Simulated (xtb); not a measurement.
# TiNH2Cl3 (SMILES [NH2][Ti]([Cl])([Cl])[Cl]) at GFN2-xTB

Aim: a geometry optimisation of TiNH2Cl3. 

Program for the calculation: xtb 6.7.1 later snapshot.

1 further run of the same task is left out (set aside as unsound or not needed).

### Step 1. The molecule

TiNH2Cl3: 7 atoms, total charge 0, spin state singlet. SMILES: `[NH2][Ti]([Cl])([Cl])[Cl]`. All atoms were displaced at random from a relaxed shape. The run starts from this shape.

Bond lengths: Ti1–N2 1.889 Å, Ti1–Cl5 2.119 Å, Ti1–Cl6 2.124 Å, Ti1–Cl7 2.044 Å, N2–H3 0.944 Å, N2–H4 1.069 Å. Angles: N2–Ti1–Cl5 108.4°, N2–Ti1–Cl6 110.3°, N2–Ti1–Cl7 117.7°, Cl5–Ti1–Cl6 108.6°, Cl5–Ti1–Cl7 105.4°, Cl6–Ti1–Cl7 106.1°, Ti1–N2–H3 130.0°, Ti1–N2–H4 120.0°, H3–N2–H4 108.8°.

### Step 2. A geometry optimisation at GFN2-xTB

xcontrol

```
$opt
   hessian=lindh-d2
$end
```

coord

```
$coord
     -0.065686880092     -0.028024638428     -1.166943676479  ti
      0.151726110546      0.061586174402      2.394471972513  n
      1.413515141220     -0.578464064009      3.482122740803  h
     -1.473740712812      0.544127740325      3.493952426343  h
      3.647851721933      0.041385002129     -2.662661904120  cl
     -2.050655201399      3.185794787200     -2.523634753131  cl
     -1.763643597591     -3.096221768893     -2.784605930942  cl
$end
```

On the command line:

```bash
$ xtb coord -I xcontrol -o tight > out.txt
```

What it wrote:

```text
* xtb version 6.7.1
[...]
          :  # basis functions                  46          :
[...]
          :  # electrons                        32          :
[...]
          :  Hamiltonian                  GFN2-xTB          :
[...]
          :  net charge                          0          :
          :  unpaired electrons                  0          :
[...]
   *** convergence criteria satisfied after 17 iterations ***
[...]
   *** GEOMETRY OPTIMIZATION CONVERGED AFTER 9 ITERATIONS ***
[...]
   *** convergence criteria satisfied after 3 iterations ***
[...]
         ::                     SUMMARY                     ::
         :::::::::::::::::::::::::::::::::::::::::::::::::::::
         :: total energy             -19.394580758873 Eh    ::
         :: gradient norm              0.000065433932 Eh/a0 ::
         :: HOMO-LUMO gap              2.577387982701 eV    ::
         ::.................................................::
         :: SCC energy               -19.472994697008 Eh    ::
         :: -> isotropic ES            0.055780943020 Eh    ::
         :: -> anisotropic ES          0.000424910737 Eh    ::
         :: -> anisotropic XC          0.001571734779 Eh    ::
         :: -> dispersion             -0.006019817016 Eh    ::
         :: repulsion energy           0.078413938134 Eh    ::
         :: add. restraining           0.000000000000 Eh    ::
         :: total charge              -0.000000000000 e     ::
         :::::::::::::::::::::::::::::::::::::::::::::::::::::
[...]
        16        2.0000           -0.4234431             -11.5225 (HOMO)
        17                         -0.3287259              -8.9451 (LUMO)
[...]
     #   Z          covCN         q      C6AA      α(0)
     1  22          3.065     0.887   104.538    24.967
     2   7          2.495    -0.469    32.435     8.458
     3   1          0.864     0.201     1.102     1.645
     4   1          0.864     0.200     1.103     1.645
     5  17          0.762    -0.269   107.517    15.861
     6  17          0.762    -0.271   107.604    15.868
     7  17          0.762    -0.279   107.846    15.885
[...]
molecular dipole:
                 x           y           z       tot (Debye)
 q only:        0.047       0.009       1.460
   full:        0.064       0.024       1.457       3.706
molecular quadrupole (traceless):
[...]
          | TOTAL ENERGY              -19.394580758873 Eh   |
          | GRADIENT NORM               0.000065433932 Eh/α |
          | HOMO-LUMO GAP               2.577387982701 eV   |
           -------------------------------------------------
[...]
```

Standard error:

```text
normal termination of xtb
```

Run time: 0.07 s. Hardware: 1 thread of Arm Neoverse V2, shared host.

The path in brief:

```tsv
step	energy from the first frame kept (eV)
0	0.0000
1	-0.2549
2	-0.2803
3	-0.2824
4	-0.2828
5	-0.2832
6	-0.2833
7	-0.2834
8	-0.2835
```

After the run. Bond lengths: Ti1–N2 1.816 Å, Ti1–Cl5 2.130 Å, Ti1–Cl6 2.132 Å, Ti1–Cl7 2.134 Å, N2–H3 1.022 Å, N2–H4 1.022 Å. Angles: N2–Ti1–Cl5 111.7°, N2–Ti1–Cl6 111.9°, N2–Ti1–Cl7 112.6°, Cl5–Ti1–Cl6 108.1°, Cl5–Ti1–Cl7 106.4°, Cl6–Ti1–Cl7 105.8°, Ti1–N2–H3 126.1°, Ti1–N2–H4 125.8°, H3–N2–H4 108.1°.

### Step 3. Outcome

At GFN2-xTB:

| quantity | value |
| --- | --- |
| total energy at the end | -19.39458 Eh |
| dipole moment | 3.71 D |
| HOMO energy | -11.52 eV |
| LUMO energy | -8.95 eV |
| HOMO–LUMO gap | 2.58 eV |
| dispersion energy | -15.81 kJ/mol |
| mean polarisability (D4 model) | 84.3 bohr³ |

What this shows: At the final geometry: Bond lengths: Ti1–N2 1.816 Å, Ti1–Cl5 2.130 Å, Ti1–Cl6 2.132 Å, Ti1–Cl7 2.134 Å, N2–H3 1.022 Å, N2–H4 1.022 Å. Angles: N2–Ti1–Cl5 111.7°, N2–Ti1–Cl6 111.9°, N2–Ti1–Cl7 112.6°, Cl5–Ti1–Cl6 108.1°, Cl5–Ti1–Cl7 106.4°, Cl6–Ti1–Cl7 105.8°, Ti1–N2–H3 126.1°, Ti1–N2–H4 125.8°, H3–N2–H4 108.1°. The optimisation took 9 steps and changed the energy by -0.283 eV.
